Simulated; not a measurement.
**AlFH5NOSi: molecular dynamics**

The plan is to follow the molecule's vibrations and see whether its bonds hold. The start is relaxed first. Runs: 166 steps of 0.25 fs at constant energy, with velocities drawn for 2000 K; 166 steps of 0.5 fs at constant energy, with velocities drawn for 3000 K; 166 steps of 0.5 fs at constant energy, with velocities drawn for 300 K.

Program: an electronic-structure code. Level of theory: RKS B3LYP/STO-3G. These are calculated values, not measurements.

## 1. The starting structure

Bond lengths: Al1–N2 1.920 Å, N2–H3 1.060 Å, N2–H4 1.060 Å, Al1–O5 1.780 Å, O5–Si6 1.680 Å, Si6–H7 1.460 Å, Si6–H8 1.460 Å, Si6–H9 1.460 Å, Al1–F10 1.690 Å. Angles: Al1–N2–H3 120.0°, Al1–N2–H4 120.0°, H3–N2–H4 120.0°, N2–Al1–O5 120.0°, N2–Al1–F10 120.0°, O5–Al1–F10 120.0°, Al1–O5–Si6 125.0°, O5–Si6–H7 109.5°, O5–Si6–H8 109.5°, O5–Si6–H9 109.5°, H7–Si6–H8 109.4°, H7–Si6–H9 109.4°, H8–Si6–H9 109.4°.

Coordinates:

```xyz
10

Al    0.0000    0.0000    0.0000
N     0.0000    0.0000    1.9200
H    -0.8770   -0.2713    2.4500
H     0.8770    0.2713    2.4500
O     1.5415    0.0000   -0.8900
Si    2.3874   -1.3760   -1.3520
H     1.4599   -2.3514   -1.9176
H     3.3882   -1.0195   -2.3535
H     3.0504   -1.9546   -0.1870
F    -1.4635    0.0000   -0.8450
```

## 2. Relaxing the start

input.yaml

```yaml
crystal:
  periodic: [false, false, false]
  atoms:
    - { symbol: Al, position_ang: [0.0, 0.0, 0.0] }
    - { symbol: "N", position_ang: [0.0, 0.0, 1.92] }
    - { symbol: H, position_ang: [-0.877, -0.2713, 2.45] }
    - { symbol: H, position_ang: [0.877, 0.2713, 2.45] }
    - { symbol: O, position_ang: [1.5415, 0.0, -0.89] }
    - { symbol: Si, position_ang: [2.3874, -1.376, -1.352] }
    - { symbol: H, position_ang: [1.4599, -2.3514, -1.9176] }
    - { symbol: H, position_ang: [3.3882, -1.0195, -2.3535] }
    - { symbol: H, position_ang: [3.0504, -1.9546, -0.187] }
    - { symbol: F, position_ang: [-1.4635, 0.0, -0.845] }
basis:
  gaussian: { orbitals: STO-3G }
hamiltonian:
  xc: b3lyp
relax:
  f_tol: 0.02
  max_steps: 40
output:
  orbitals: {}
```

Launch:

```sh
$ dft run input.yaml --threads 1 --pin off --max-ram 2048MiB --backend cpu --events-out ev --progress --plain --runs-dir out
```

What it wrote (excerpt; [...] marks lines left out):

```text
Warning: RAYON_NUM_THREADS=1 ignored (pool sized by the plan → 1); use --threads N
[...]
Functional definition: B3LYP
[...]
515 factors; integrals over basis functions are off by at most 1.1e-5 eV
[...]
mean field -20553.57255300 eV, -755.3298596109 hartree, gradient 2.8e-5 eV, S^2 0.000000; 0 other end points of the search recorded, 0 dependent functions left out
[...]
reference -20553.57275213 eV, -755.3298669289 hartree; 28, 28 occupied and 10, 10 virtual orbitals, 515 factors
relax step   1: F+E_penalty+E_count = -20553.57255300 eV  Δ(F+E_penalty+E_count) = +0.000e0 eV  max|allowed force component| = 4.343e0 eV/Å  Δτ_max = 0.0000 Å  (23 SCF iters, accepted)
[...]
relax step  14: F+E_penalty+E_count = -20554.49659508 eV  Δ(F+E_penalty+E_count) = -3.042e-4 eV  max|allowed force component| = 1.653e-1 eV/Å  Δτ_max = 0.0381 Å  (23 SCF iters, accepted)
[...]
relax step  15: F+E_penalty+E_count = -20554.49946228 eV  Δ(F+E_penalty+E_count) = -2.867e-3 eV  max|allowed force component| = 3.705e-2 eV/Å  Δτ_max = 0.1213 Å  (23 SCF iters, accepted)
[...]
517 factors; integrals over basis functions are off by at most 2.5e-5 eV
mean field -20554.50240038 eV, -755.3640308717 hartree, gradient 1.3e-5 eV, S^2 0.000000; 0 other end points of the search recorded, 0 dependent functions left out
[...]
reference -20554.50259352 eV, -755.3640379697 hartree; 28, 28 occupied and 10, 10 virtual orbitals, 517 factors
```

## 3. The output, continued: start relaxed

Output, continued:

```text
relax step  16: F+E_penalty+E_count = -20554.50240038 eV  Δ(F+E_penalty+E_count) = -2.938e-3 eV  max|allowed force component| = 1.705e-1 eV/Å  Δτ_max = 0.1128 Å  (24 SCF iters, accepted)
these checks for a lower state are left out or cut short: starts, cluster_reference, orbital_swaps, neighbouring_geometries, increment
517 factors; integrals over basis functions are off by at most 2.4e-5 eV
mean field -20554.50554582 eV, -755.3641464646 hartree, gradient 8.0e-6 eV, S^2 0.000000; 0 other end points of the search recorded, 0 dependent functions left out
the calculation of the forces begins
reference -20554.50573874 eV, -755.3641535545 hartree; 28, 28 occupied and 10, 10 virtual orbitals, 517 factors
relax step  17: F+E_penalty+E_count = -20554.50554582 eV  Δ(F+E_penalty+E_count) = -3.145e-3 eV  max|allowed force component| = 7.460e-2 eV/Å  Δτ_max = 0.0308 Å  (25 SCF iters, accepted)
these checks for a lower state are left out or cut short: starts, cluster_reference, orbital_swaps, neighbouring_geometries, increment
517 factors; integrals over basis functions are off by at most 2.5e-5 eV
mean field evaluation 128: about -20554.5222 eV, gradient 1.4e0 eV
mean field -20554.50820289 eV, -755.3642441101 hartree, gradient 8.3e-6 eV, S^2 0.000000; 0 other end points of the search recorded, 0 dependent functions left out
the calculation of the forces begins
reference -20554.50839513 eV, -755.3642511750 hartree; 28, 28 occupied and 10, 10 virtual orbitals, 517 factors
relax step  18: F+E_penalty+E_count = -20554.50820289 eV  Δ(F+E_penalty+E_count) = -2.657e-3 eV  max|allowed force component| = 5.710e-2 eV/Å  Δτ_max = 0.0715 Å  (24 SCF iters, accepted)
these checks for a lower state are left out or cut short: starts, cluster_reference, orbital_swaps, neighbouring_geometries, increment
517 factors; integrals over basis functions are off by at most 2.7e-5 eV
mean field -20554.50810009 eV, -755.3642403324 hartree, gradient 9.9e-6 eV, S^2 0.000000; 0 other end points of the search recorded, 0 dependent functions left out
the calculation of the forces begins
reference -20554.50829220 eV, -755.3642473921 hartree; 28, 28 occupied and 10, 10 virtual orbitals, 517 factors
relax step  19: F+E_penalty+E_count = -20554.50810009 eV  Δ(F+E_penalty+E_count) = +1.028e-4 eV  max|allowed force component| = 2.169e-1 eV/Å  Δτ_max = 0.1715 Å  (24 SCF iters, rejected (line search))
these checks for a lower state are left out or cut short: starts, cluster_reference, orbital_swaps, neighbouring_geometries, increment
517 factors; integrals over basis functions are off by at most 2.6e-5 eV
mean field -20554.50992049 eV, -755.3643072308 hartree, gradient 8.5e-6 eV, S^2 0.000000; 0 other end points of the search recorded, 0 dependent functions left out
the calculation of the forces begins
reference -20554.51011255 eV, -755.3643142887 hartree; 28, 28 occupied and 10, 10 virtual orbitals, 517 factors
relax step  20: F+E_penalty+E_count = -20554.50992049 eV  Δ(F+E_penalty+E_count) = -1.718e-3 eV  max|allowed force component| = 3.314e-2 eV/Å  Δτ_max = 0.0836 Å  (23 SCF iters, accepted)
these checks for a lower state are left out or cut short: starts, cluster_reference, orbital_swaps, neighbouring_geometries, increment
517 factors; integrals over basis functions are off by at most 2.7e-5 eV
mean field -20554.51072254 eV, -755.3643367056 hartree, gradient 8.5e-6 eV, S^2 0.000000; 0 other end points of the search recorded, 0 dependent functions left out
the calculation of the forces begins
reference -20554.51091426 eV, -755.3643437511 hartree; 28, 28 occupied and 10, 10 virtual orbitals, 517 factors
relax step  21: F+E_penalty+E_count = -20554.51072254 eV  Δ(F+E_penalty+E_count) = -8.020e-4 eV  max|allowed force component| = 9.248e-2 eV/Å  Δτ_max = 0.0976 Å  (24 SCF iters, accepted)
these checks for a lower state are left out or cut short: starts, cluster_reference, orbital_swaps, neighbouring_geometries, increment
517 factors; integrals over basis functions are off by at most 2.7e-5 eV
mean field evaluation 160: about -20554.5115 eV, gradient 1.4e-4 eV
mean field -20554.51147504 eV, -755.3643643594 hartree, gradient 8.1e-6 eV, S^2 0.000000; 0 other end points of the search recorded, 0 dependent functions left out
the calculation of the forces begins
reference -20554.51166667 eV, -755.3643714017 hartree; 28, 28 occupied and 10, 10 virtual orbitals, 517 factors
relax step  22: F+E_penalty+E_count = -20554.51147504 eV  Δ(F+E_penalty+E_count) = -7.525e-4 eV  max|allowed force component| = 5.173e-2 eV/Å  Δτ_max = 0.0208 Å  (25 SCF iters, accepted)
these checks for a lower state are left out or cut short: starts, cluster_reference, orbital_swaps, neighbouring_geometries, increment
517 factors; integrals over basis functions are off by at most 2.8e-5 eV
mean field -20554.51209950 eV, -755.3643873080 hartree, gradient 8.0e-6 eV, S^2 0.000000; 0 other end points of the search recorded, 0 dependent functions left out
the calculation of the forces begins
reference -20554.51229083 eV, -755.3643943391 hartree; 28, 28 occupied and 10, 10 virtual orbitals, 517 factors
relax step  23: F+E_penalty+E_count = -20554.51209950 eV  Δ(F+E_penalty+E_count) = -6.245e-4 eV  max|allowed force component| = 2.305e-2 eV/Å  Δτ_max = 0.0367 Å  (25 SCF iters, accepted)
these checks for a lower state are left out or cut short: starts, cluster_reference, orbital_swaps, neighbouring_geometries, increment
518 factors; integrals over basis functions are off by at most 2.8e-5 eV
mean field -20554.51270198 eV, -755.3644094485 hartree, gradient 8.1e-6 eV, S^2 0.000000; 0 other end points of the search recorded, 0 dependent functions left out
the calculation of the forces begins
reference -20554.51289270 eV, -755.3644164575 hartree; 28, 28 occupied and 10, 10 virtual orbitals, 518 factors
relax step  24: F+E_penalty+E_count = -20554.51270198 eV  Δ(F+E_penalty+E_count) = -6.025e-4 eV  max|allowed force component| = 3.343e-2 eV/Å  Δτ_max = 0.0869 Å  (23 SCF iters, accepted)
these checks for a lower state are left out or cut short: starts, cluster_reference, orbital_swaps, neighbouring_geometries, increment
518 factors; integrals over basis functions are off by at most 2.7e-5 eV
mean field -20554.51290994 eV, -755.3644170912 hartree, gradient 8.3e-6 eV, S^2 0.000000; 0 other end points of the search recorded, 0 dependent functions left out
the calculation of the forces begins
reference -20554.51310050 eV, -755.3644240942 hartree; 28, 28 occupied and 10, 10 virtual orbitals, 518 factors
relax step  25: F+E_penalty+E_count = -20554.51290994 eV  Δ(F+E_penalty+E_count) = -2.080e-4 eV  max|allowed force component| = 4.499e-2 eV/Å  Δτ_max = 0.0533 Å  (25 SCF iters, accepted)
these checks for a lower state are left out or cut short: starts, cluster_reference, orbital_swaps, neighbouring_geometries, increment
518 factors; integrals over basis functions are off by at most 2.8e-5 eV
mean field -20554.51307295 eV, -755.3644230817 hartree, gradient 8.1e-6 eV, S^2 0.000000; 0 other end points of the search recorded, 0 dependent functions left out
the calculation of the forces begins
reference -20554.51326346 eV, -755.3644300828 hartree; 28, 28 occupied and 10, 10 virtual orbitals, 518 factors
relax step  26: F+E_penalty+E_count = -20554.51307295 eV  Δ(F+E_penalty+E_count) = -1.630e-4 eV  max|allowed force component| = 2.568e-2 eV/Å  Δτ_max = 0.0150 Å  (26 SCF iters, accepted)
these checks for a lower state are left out or cut short: starts, cluster_reference, orbital_swaps, neighbouring_geometries, increment
518 factors; integrals over basis functions are off by at most 2.8e-5 eV
mean field evaluation 192: about -20554.5429 eV, gradient 1.7e-3 eV
mean field -20554.51314378 eV, -755.3644256843 hartree, gradient 8.1e-6 eV, S^2 0.000000; 0 other end points of the search recorded, 0 dependent functions left out
the calculation of the forces begins
reference -20554.51333429 eV, -755.3644326856 hartree; 28, 28 occupied and 10, 10 virtual orbitals, 518 factors
relax step  27: F+E_penalty+E_count = -20554.51314378 eV  Δ(F+E_penalty+E_count) = -7.082e-5 eV  max|allowed force component| = 8.297e-3 eV/Å  Δτ_max = 0.0193 Å  (25 SCF iters, accepted)
these checks for a lower state are left out or cut short: starts, cluster_reference, orbital_swaps, neighbouring_geometries, increment
518 factors; integrals over basis functions are off by at most 2.8e-5 eV
mean field -20554.51316828 eV, -755.3644265848 hartree, gradient 8.1e-6 eV, S^2 0.000000; 0 other end points of the search recorded, 0 dependent functions left out
the calculation of the forces begins
reference -20554.51335877 eV, -755.3644335851 hartree; 28, 28 occupied and 10, 10 virtual orbitals, 518 factors
relax step  28: F+E_penalty+E_count = -20554.51316828 eV  Δ(F+E_penalty+E_count) = -2.450e-5 eV  max|allowed force component| = 4.641e-3 eV/Å  Δτ_max = 0.0221 Å  (25 SCF iters, accepted)
518 factors; integrals over basis functions are off by at most 2.8e-5 eV
mean field -20554.51316828 eV, -755.3644265848 hartree, gradient 8.1e-6 eV, S^2 0.000000; 1 other end points of the search recorded, 0 dependent functions left out
the calculation of the forces begins
reference -20554.51335877 eV, -755.3644335851 hartree; 28, 28 occupied and 10, 10 virtual orbitals, 518 factors
Total energy: -20554.51335877 eV, -755.3644335851 hartree
Atom 0 at    -0.111501     0.120892    -0.125469 Å, force    -0.000800     0.004641    -0.001284 eV/Å
Atom 1 at     0.058044    -0.511849     1.477900 Å, force    -0.002508     0.000853    -0.002695 eV/Å
Atom 2 at    -0.595896    -0.325893     2.259573 Å, force    -0.000632     0.000568     0.000140 eV/Å
Atom 3 at     0.814610    -1.132158     1.818235 Å, force     0.002668    -0.002052     0.000934 eV/Å
Atom 4 at     0.985677    -0.215510    -1.363221 Å, force     0.001808    -0.003634     0.003615 eV/Å
Atom 5 at     2.328027    -1.202373    -1.118960 Å, force    -0.002662     0.002117     0.002602 eV/Å
Atom 6 at     1.970486    -2.553404    -0.720290 Å, force     0.000910     0.000927    -0.003323 eV/Å
Atom 7 at     3.057648    -1.282169    -2.366030 Å, force    -0.000921    -0.001701     0.000687 eV/Å
Atom 8 at     3.230940    -0.687299    -0.103404 Å, force     0.000192     0.000908    -0.001273 eV/Å
Atom 9 at    -1.374135     1.088263    -0.483434 Å, force     0.001945    -0.002627     0.000597 eV/Å
Dipole moment:     0.014178    -0.097390     0.265459 e Å
```

Wall time 80 s (1 thread of Arm Neoverse V2, shared host); peak memory 0.17 GiB.

Relaxation path:

```tsv
step	energy from step 1 (eV)	largest force component (eV/Å)
1	0.0000	4.3432
2	-0.7158	1.2494
3	-0.8107	1.1717
4x	-0.7987	1.2609
5	-0.8426	0.1233
6	-0.8484	0.1199
7	-0.8548	0.3171
8	-0.8588	0.4649
9	-0.8650	0.6186
10	-0.8771	0.3862
11	-0.9056	0.3610
12	-0.9145	0.6214
13	-0.9237	0.1268
14	-0.9240	0.1653
15	-0.9269	0.0371
16	-0.9298	0.1705
17	-0.9330	0.0746
18	-0.9356	0.0571
19x	-0.9355	0.2169
20	-0.9374	0.0331
21	-0.9382	0.0925
22	-0.9389	0.0517
23	-0.9395	0.0231
24	-0.9401	0.0334
25	-0.9404	0.0450
26	-0.9405	0.0257
27	-0.9406	0.0083
28	-0.9406	0.0046
```

Step 1 is the start. 2 steps were tried and not accepted (4, 19; marked x where the table lists them).

After: Bond lengths: Al1–N2 1.732 Å, N2–H3 1.036 Å, N2–H4 1.036 Å, Al1–O5 1.688 Å, O5–Si6 1.684 Å, Si6–H7 1.453 Å, Si6–H8 1.447 Å, Si6–H9 1.453 Å, Al1–F10 1.630 Å. Angles: Al1–N2–H3 124.8°, Al1–N2–H4 126.5°, H3–N2–H4 108.7°, N2–Al1–O5 122.8°, N2–Al1–F10 119.7°, O5–Al1–F10 117.4°, Al1–O5–Si6 121.9°, O5–Si6–H7 112.9°, O5–Si6–H8 108.0°, O5–Si6–H9 112.9°, H7–Si6–H8 108.0°, H7–Si6–H9 106.9°, H8–Si6–H9 108.0°.

## 4. Run 1

166 steps of 0.25 fs at constant energy, with velocities drawn for 2000 K, from the relaxed start.

input.yaml

```yaml
crystal:
  periodic: [false, false, false]
  atoms:
    - { symbol: Al, position_ang: [-0.111501, 0.120892, -0.125469] }
    - { symbol: "N", position_ang: [0.058044, -0.511849, 1.4779] }
    - { symbol: H, position_ang: [-0.595896, -0.325893, 2.259573] }
    - { symbol: H, position_ang: [0.81461, -1.132158, 1.818235] }
    - { symbol: O, position_ang: [0.985677, -0.21551, -1.363221] }
    - { symbol: Si, position_ang: [2.328027, -1.202373, -1.11896] }
    - { symbol: H, position_ang: [1.970486, -2.553404, -0.72029] }
    - { symbol: H, position_ang: [3.057648, -1.282169, -2.36603] }
    - { symbol: H, position_ang: [3.23094, -0.687299, -0.103404] }
    - { symbol: F, position_ang: [-1.374135, 1.088263, -0.483434] }
basis:
  gaussian: { orbitals: STO-3G }
hamiltonian:
  xc: b3lyp
md:
  timestep: 0.25
  n_steps: 166
  ensemble: nve
  temperature: 2000.0
  initial_velocities: maxwell_boltzmann
  seed: 139071
```

Launch:

```sh
$ dft run input.yaml --threads 1 --pin off --max-ram 2048MiB --backend cpu --events-out ev --progress --plain --runs-dir out
```

What it wrote (excerpt; [...] marks lines left out):

```text
Warning: RAYON_NUM_THREADS=1 ignored (pool sized by the plan → 1); use --threads N
[...]
[... 1 set-up line as earlier in the session ...]
[...]
523 factors; integrals over basis functions are off by at most 1.1e-5 eV
[...]
mean field -20554.51318001 eV, -755.3644270158 hartree, gradient 2.3e-5 eV, S^2 0.000000; 0 other end points of the search recorded, 0 dependent functions left out
[...]
reference -20554.51336994 eV, -755.3644339958 hartree; 28, 28 occupied and 10, 10 virtual orbitals, 523 factors
[...]
md step    80: t =    20.00 fs  T =   864.3 K  F+E_penalty+E_count = -20553.33307534 eV  E_kin = 0.893761 eV  conserved = -20552.43931429 eV  (27 SCF iters)
md step    81: t =    20.25 fs  T =   814.2 K  F+E_penalty+E_count = -20553.28068980 eV  E_kin = 0.841965 eV  conserved = -20552.43872477 eV  (27 SCF iters)
md step    82: t =    20.50 fs  T =   819.6 K  F+E_penalty+E_count = -20553.28658595 eV  E_kin = 0.847547 eV  conserved = -20552.43903889 eV  (22 SCF iters)
```

(Part 1 of 3 ends here.)
